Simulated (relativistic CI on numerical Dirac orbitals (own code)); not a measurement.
# Ions with 3 electrons, Bi⁸⁰⁺ to Ac⁸⁶⁺: levels along an isoelectronic sequence

Aim: follow the lowest levels of 3-electron ions as the nuclear charge grows, with one list of configurations.

Method: Dirac-Coulomb-Breit CI, KLI orbitals optimised for each configuration, model QED (radiative potential, 1s self-energy scaled to tabulated hydrogen-like ionisation energies). Code: relativistic CI on numerical Dirac orbitals (own code) version 2.

## 1. The system

| Item | Value |
| --- | --- |
| electrons | 3 |
| ions | Bi⁸⁰⁺, Po⁸¹⁺, At⁸²⁺, Rn⁸³⁺, Fr⁸⁴⁺, Ra⁸⁵⁺, Ac⁸⁶⁺ |
| configurations | [He] 2s; [He] 2p; [He] 3s; [He] 3p; [He] 3d |

## 2. Bi⁸⁰⁺ (Z = 83)

Settings of the run:

```ini
atom Bi  Z=83  charge=80  electrons=3
nucleus A=209  rms_radius_fm=5.5211
hamiltonian dirac-coulomb  breit=on  qed=on  c_scale=1
orbitals kli  potential=per-configuration
slater_scale 1
correlation none
mixing on
configurations
  [He] 2s
  [He] 2p
  [He] 3s
  [He] 3p
  [He] 3d
end
```

Main fields of the result record, rounded:

```text
status: converged
levels [i, E_cm, J2, conf, term, w_term, jj, w_jj, g, tau_s]:
  - [0, 0, 1, "2s", "2S", 1, "2s", 1, 1.935, "-"]
  - [1, 1915563.5, 1, "2p", "2P*", 1, "2p1/2", 1, 0.5988, 7.299e-11]
  - [2, 22516368, 3, "2p", "2P*", 1, "2p3/2", 1, 1.286, 3.684e-14]
  - [3, 1.1771836e+08, 1, "3s", "2S", 1, "3s", 1, 1.973, 1.762e-15]
  - [4, 1.1822674e+08, 1, "3p", "2P*", 1, "3p1/2", 1, 0.6368, 7.771e-16]
  - [5, 1.2437822e+08, 3, "3p", "2P*", 1, "3p3/2", 1, 1.313, 1.254e-15]
  - [6, 1.244748e+08, 3, "3d", "2D", 1, "3d3/2", 1, 0.7782, 3.149e-16]
  - [7, 1.2613086e+08, 5, "3d", "2D", 1, "3d5/2", 1, 1.18, 3.607e-16]
lines, the strongest and those to the lowest levels [upper, lower, type, S_au, A_per_s, branching]:
  - [2, 0, "E1", 0.004681, 2.707e+13, 0.9973]
  - [3, 1, "E1", 8.3e-05, 1.306e+14, 0.2301]
  - [3, 2, "E1", 0.0004996, 4.367e+14, 0.7697]
  - [4, 0, "E1", 0.0007645, 1.28e+15, 0.9947]
  - [5, 0, "E1", 0.0008058, 7.853e+14, 0.9851]
  - [5, 3, "E1", 0.02879, 4.307e+12, 0.005403]
  - [6, 1, "E1", 0.002891, 2.696e+15, 0.8489]
  - [6, 2, "E1", 0.0008456, 4.54e+14, 0.1429]
  - [6, 4, "E1", 0.01916, 2.368e+12, 0.0007455]
  - [7, 2, "E1", 0.007313, 2.747e+15, 0.9909]
n_levels_all: 8
total_energy [Ha]: -8527.138248
configurations [conf, odd, states, E_av_cm, breit_Ha, qed_Ha, corr_Ha]:
  - ["2s", 0, 2, 544.596, 9.43, 14.67, "-"]
  - ["2p", 1, 6, 1.56498e+07, 9.603, 13.67, "-"]
  - ["3s", 0, 2, 1.17718e+08, 8.797, 13.81, "-"]
  - ["3p", 1, 6, 1.22327e+08, 8.842, 13.52, "-"]
  - ["3d", 0, 10, 1.25468e+08, 8.567, 13.47, "-"]
radial 2s [Ha, bohr]: {"<r^1>(2s)": 0.06296, "<r^2>(2s)": 0.004739, "<r^4>(2s)": 3.8815e-05}
```

It took 0.1 s on 1 thread, shared host.

## 3. Po⁸¹⁺ (Z = 84)

Settings: those of step 2 with these lines changed.

```diff
@@ -1,3 +1,3 @@
-atom Bi  Z=83  charge=80  electrons=3
-nucleus A=209  rms_radius_fm=5.5211
+atom Po  Z=84  charge=81  electrons=3
+nucleus A=209  rms_radius_fm=5.5628
 hamiltonian dirac-coulomb  breit=on  qed=on  c_scale=1
```

Results of the run:

```text
status: converged
levels [i, E_cm, J2, conf, term, w_term, jj, w_jj, g]:
  - [0, 0, 1, "2s", "2S", 1, "2s", 1, 1.933]
  - [1, 1956707.8, 1, "2p", "2P*", 1, "2p1/2", 1, 0.5969]
  - [2, 23751651, 3, "2p", "2P*", 1, "2p3/2", 1, 1.285]
  - [3, 1.2115323e+08, 1, "3s", "2S", 1, "3s", 1, 1.972]
  - [4, 1.2167136e+08, 1, "3p", "2P*", 1, "3p1/2", 1, 0.636]
  - [5, 1.2818041e+08, 3, "3p", "2P*", 1, "3p3/2", 1, 1.312]
  - [6, 1.282764e+08, 3, "3d", "2D", 1, "3d3/2", 1, 0.7776]
  - [7, 1.3001857e+08, 5, "3d", "2D", 1, "3d5/2", 1, 1.18]
n_levels_all: 8
total_energy [Ha]: -8762.1141126
configurations [conf, odd, states, E_av_cm, breit_Ha, qed_Ha, corr_Ha]:
  - ["2s", 0, 2, 578.457, 9.815, 15.3, "-"]
  - ["2p", 1, 6, 1.64871e+07, 9.994, 14.26, "-"]
  - ["3s", 0, 2, 1.21153e+08, 9.155, 14.4, "-"]
  - ["3p", 1, 6, 1.2601e+08, 9.201, 14.1, "-"]
  - ["3d", 0, 10, 1.29322e+08, 8.915, 14.05, "-"]
```

It took 0.074 s on 1 thread, shared host.

## 4. At⁸²⁺ (Z = 85)

Settings: those of step 3 with these lines changed.

```diff
@@ -1,3 +1,3 @@
-atom Po  Z=84  charge=81  electrons=3
-nucleus A=209  rms_radius_fm=5.5628
+atom At  Z=85  charge=82  electrons=3
+nucleus A=210  rms_radius_fm=5.5391
 hamiltonian dirac-coulomb  breit=on  qed=on  c_scale=1
```

Results of the run:

```text
status: converged
levels [i, E_cm, J2, conf, term, w_term, jj, w_jj, g, tau_s]:
  - [0, 0, 1, "2s", "2S", 1, "2s", 1, 1.931, "-"]
  - [1, 2000250.6, 1, "2p", "2P*", 1, "2p1/2", 1, 0.5949, 6.872e-11]
  - [2, 25048771, 3, "2p", "2P*", 1, "2p3/2", 1, 1.284, 2.836e-14]
  - [3, 1.2466504e+08, 1, "3s", "2S", 1, "3s", 1, 1.971, 1.554e-15]
  - [4, 1.2519351e+08, 1, "3p", "2P*", 1, "3p1/2", 1, 0.6352, 6.933e-16]
  - [5, 1.3207799e+08, 3, "3p", "2P*", 1, "3p3/2", 1, 1.311, 1.156e-15]
  - [6, 1.3217329e+08, 3, "3d", "2D", 1, "3d3/2", 1, 0.7771, 2.839e-16]
  - [7, 1.3400499e+08, 5, "3d", "2D", 1, "3d5/2", 1, 1.179, 3.272e-16]
n_levels_all: 8
total_energy [Ha]: -9001.7130244
configurations [conf, odd, states, E_av_cm, breit_Ha, qed_Ha, corr_Ha]:
  - ["2s", 0, 2, 614.232, 10.21, 15.96, "-"]
  - ["2p", 1, 6, 1.73664e+07, 10.4, 14.87, "-"]
  - ["3s", 0, 2, 1.24664e+08, 9.524, 15.02, "-"]
  - ["3p", 1, 6, 1.29783e+08, 9.571, 14.7, "-"]
  - ["3d", 0, 10, 1.33272e+08, 9.274, 14.64, "-"]
```

Run time: 0.076 s. Hardware: 1 thread, shared host.

## 5. Rn⁸³⁺ (Z = 86)

Settings: those of step 4 with these lines changed.

```diff
@@ -1,3 +1,3 @@
-atom At  Z=85  charge=82  electrons=3
-nucleus A=210  rms_radius_fm=5.5391
+atom Rn  Z=86  charge=83  electrons=3
+nucleus A=222  rms_radius_fm=5.6915
 hamiltonian dirac-coulomb  breit=on  qed=on  c_scale=1
```

Results of the run:

```text
status: converged
levels [i, E_cm, J2, conf, term, w_term, jj, w_jj, g, tau_s]:
  - [0, 0, 1, "2s", "2S", 1, "2s", 1, 1.929, "-"]
  - [1, 2038415.9, 1, "2p", "2P*", 1, "2p1/2", 1, 0.5929, 6.721e-11]
  - [2, 26401978, 3, "2p", "2P*", 1, "2p3/2", 1, 1.282, 2.493e-14]
  - [3, 1.2824991e+08, 1, "3s", "2S", 1, "3s", 1, 1.971, 1.46e-15]
  - [4, 1.2878702e+08, 1, "3p", "2P*", 1, "3p1/2", 1, 0.6343, 6.553e-16]
  - [5, 1.3606535e+08, 3, "3p", "2P*", 1, "3p3/2", 1, 1.311, 1.112e-15]
  - [6, 1.3615988e+08, 3, "3d", "2D", 1, "3d3/2", 1, 0.7765, 2.697e-16]
  - [7, 1.3808463e+08, 5, "3d", "2D", 1, "3d5/2", 1, 1.179, 3.12e-16]
n_levels_all: 8
total_energy [Ha]: -9245.5404825
configurations [conf, odd, states, E_av_cm, breit_Ha, qed_Ha, corr_Ha]:
  - ["2s", 0, 2, 651.434, 10.62, 16.63, "-"]
  - ["2p", 1, 6, 1.82813e+07, 10.81, 15.49, "-"]
  - ["3s", 0, 2, 1.28249e+08, 9.903, 15.64, "-"]
  - ["3p", 1, 6, 1.33639e+08, 9.952, 15.31, "-"]
  - ["3d", 0, 10, 1.37315e+08, 9.643, 15.25, "-"]
```

Wall time 0.074 s (1 thread, shared host).

## 6. Fr⁸⁴⁺ (Z = 87)

Settings: those of step 5 with these lines changed.

```diff
@@ -1,3 +1,3 @@
-atom Rn  Z=86  charge=83  electrons=3
-nucleus A=222  rms_radius_fm=5.6915
+atom Fr  Z=87  charge=84  electrons=3
+nucleus A=223  rms_radius_fm=5.6951
 hamiltonian dirac-coulomb  breit=on  qed=on  c_scale=1
```

Results of the run:

```text
status: converged
levels [i, E_cm, J2, conf, term, w_term, jj, w_jj, g, tau_s]:
  - [0, 0, 1, "2s", "2S", 1, "2s", 1, 1.927, "-"]
  - [1, 2081678.3, 1, "2p", "2P*", 1, "2p1/2", 1, 0.5909, 6.533e-11]
  - [2, 27825596, 3, "2p", "2P*", 1, "2p3/2", 1, 1.281, 2.192e-14]
  - [3, 1.3191789e+08, 1, "3s", "2S", 1, "3s", 1, 1.97, 1.372e-15]
  - [4, 1.32465e+08, 1, "3p", "2P*", 1, "3p1/2", 1, 0.6335, 6.195e-16]
  - [5, 1.4015681e+08, 3, "3p", "2P*", 1, "3p3/2", 1, 1.31, 1.07e-15]
  - [6, 1.4025046e+08, 3, "3d", "2D", 1, "3d3/2", 1, 0.7759, 2.564e-16]
  - [7, 1.4227189e+08, 5, "3d", "2D", 1, "3d5/2", 1, 1.178, 2.976e-16]
n_levels_all: 8
total_energy [Ha]: -9494.3606754
configurations [conf, odd, states, E_av_cm, breit_Ha, qed_Ha, corr_Ha]:
  - ["2s", 0, 2, 690.914, 11.04, 17.32, "-"]
  - ["2p", 1, 6, 1.92448e+07, 11.24, 16.14, "-"]
  - ["3s", 0, 2, 1.31917e+08, 10.3, 16.29, "-"]
  - ["3p", 1, 6, 1.37592e+08, 10.35, 15.95, "-"]
  - ["3d", 0, 10, 1.41463e+08, 10.03, 15.88, "-"]
```

Run time: 0.072 s. Hardware: 1 thread, shared host.

## 7. Ra⁸⁵⁺ (Z = 88)

Settings: those of step 6 with these lines changed.

```diff
@@ -1,3 +1,3 @@
-atom Fr  Z=87  charge=84  electrons=3
-nucleus A=223  rms_radius_fm=5.6951
+atom Ra  Z=88  charge=85  electrons=3
+nucleus A=226  rms_radius_fm=5.7211
 hamiltonian dirac-coulomb  breit=on  qed=on  c_scale=1
```

Results of the run:

```text
status: converged
levels [i, E_cm, J2, conf, term, w_term, jj, w_jj, g, tau_s]:
  - [0, 0, 1, "2s", "2S", 1, "2s", 1, 1.925, "-"]
  - [1, 2124355.9, 1, "2p", "2P*", 1, "2p1/2", 1, 0.5888, 6.363e-11]
  - [2, 29316453, 3, "2p", "2P*", 1, "2p3/2", 1, 1.28, 1.928e-14]
  - [3, 1.3566689e+08, 1, "3s", "2S", 1, "3s", 1, 1.969, 1.29e-15]
  - [4, 1.362237e+08, 1, "3p", "2P*", 1, "3p1/2", 1, 0.6326, 5.859e-16]
  - [5, 1.4434934e+08, 3, "3p", "2P*", 1, "3p3/2", 1, 1.31, 1.03e-15]
  - [6, 1.44442e+08, 3, "3d", "2D", 1, "3d3/2", 1, 0.7754, 2.439e-16]
  - [7, 1.4656385e+08, 5, "3d", "2D", 1, "3d5/2", 1, 1.178, 2.84e-16]
n_levels_all: 8
total_energy [Ha]: -9747.9219906
configurations [conf, odd, states, E_av_cm, breit_Ha, qed_Ha, corr_Ha]:
  - ["2s", 0, 2, 732.344, 11.48, 18.04, "-"]
  - ["2p", 1, 6, 2.0253e+07, 11.68, 16.81, "-"]
  - ["3s", 0, 2, 1.35666e+08, 10.7, 16.96, "-"]
  - ["3p", 1, 6, 1.4164e+08, 10.75, 16.61, "-"]
  - ["3d", 0, 10, 1.45715e+08, 10.42, 16.54, "-"]
```

Wall time 0.077 s (1 thread, shared host).

## 8. Ac⁸⁶⁺ (Z = 89)

Settings: those of step 7 with these lines changed.

```diff
@@ -1,3 +1,3 @@
-atom Ra  Z=88  charge=85  electrons=3
-nucleus A=226  rms_radius_fm=5.7211
+atom Ac  Z=89  charge=86  electrons=3
+nucleus A=227  rms_radius_fm=5.6697
 hamiltonian dirac-coulomb  breit=on  qed=on  c_scale=1
```

Results of the run:

```text
status: converged
levels [i, E_cm, J2, conf, term, w_term, jj, w_jj, g, tau_s]:
  - [0, 0, 1, "2s", "2S", 1, "2s", 1, 1.923, "-"]
  - [1, 2170713.7, 1, "2p", "2P*", 1, "2p1/2", 1, 0.5866, 6.174e-11]
  - [2, 30882456, 3, "2p", "2P*", 1, "2p3/2", 1, 1.279, 1.697e-14]
  - [3, 1.3950252e+08, 1, "3s", "2S", 1, "3s", 1, 1.968, 1.214e-15]
  - [4, 1.4006997e+08, 1, "3p", "2P*", 1, "3p1/2", 1, 0.6317, 5.542e-16]
  - [5, 1.4865091e+08, 3, "3p", "2P*", 1, "3p3/2", 1, 1.309, 9.934e-16]
  - [6, 1.4874248e+08, 3, "3d", "2D", 1, "3d3/2", 1, 0.7748, 2.321e-16]
  - [7, 1.5096857e+08, 5, "3d", "2D", 1, "3d5/2", 1, 1.177, 2.711e-16]
n_levels_all: 8
total_energy [Ha]: -10006.602769
configurations [conf, odd, states, E_av_cm, breit_Ha, qed_Ha, corr_Ha]:
  - ["2s", 0, 2, 776.148, 11.93, 18.79, "-"]
  - ["2p", 1, 6, 2.13125e+07, 12.14, 17.51, "-"]
  - ["3s", 0, 2, 1.39502e+08, 11.12, 17.66, "-"]
  - ["3p", 1, 6, 1.4579e+08, 11.17, 17.29, "-"]
  - ["3d", 0, 10, 1.50078e+08, 10.83, 17.22, "-"]
```

It took 0.073 s on 1 thread, shared host.

## 9. Along the sequence

```
  ion  lowest level  LS (%)  jj (%)  excitation 1 (eV)  excitation 2 (eV)  excitation 3 (eV)
Bi⁸⁰⁺      2s 2S1/2     100     100             237.50            2791.67           14595.22
Po⁸¹⁺      2s 2S1/2     100     100             242.60            2944.83           15021.09
At⁸²⁺      2s 2S1/2     100     100             248.00            3105.65           15456.50
Rn⁸³⁺      2s 2S1/2     100     100             252.73            3273.43           15900.96
Fr⁸⁴⁺      2s 2S1/2     100     100             258.10            3449.93           16355.73
Ra⁸⁵⁺      2s 2S1/2     100     100             263.39            3634.78           16820.55
Ac⁸⁶⁺      2s 2S1/2     100     100             269.13            3828.94           17296.11
```

Levels followed by label (eV):

```
 Z  2s 2S1/2  2p 2P°1/2  2p 2P°3/2  3s 2S1/2  3p 2P°1/2  3p 2P°3/2
83      0.00     237.50    2791.67  14595.22   14658.25   15420.93
84      0.00     242.60    2944.83  15021.09   15085.33   15892.35
85      0.00     248.00    3105.65  15456.50   15522.02   16375.58
86      0.00     252.73    3273.43  15900.96   15967.56   16869.95
87      0.00     258.10    3449.93  16355.73   16423.57   17377.23
88      0.00     263.39    3634.78  16820.55   16889.59   17897.04
89      0.00     269.13    3828.94  17296.11   17366.46   18430.36
```

## 10. Outcome

| quantity | value |
| --- | --- |
| lowest level, first ion | 2s 2S1/2 |
| lowest level, last ion | 2s 2S1/2 |
| changes of the lowest level | none |
| interval 2P°1/2 to 2P°3/2 | 2.060e+07 to 2.871e+07 cm⁻¹ |
| mean jj purity of the low levels | 100 % |

In words: The lowest level stays 2s 2S1/2 throughout. The fine-structure interval of 2p 2P° grows as about Z to the power 4.8 over this range, steeper than the fourth power of a bare nucleus: screening and higher orders in (Zα)² of the Dirac splitting both add to it. Only the listed configurations are in the model.
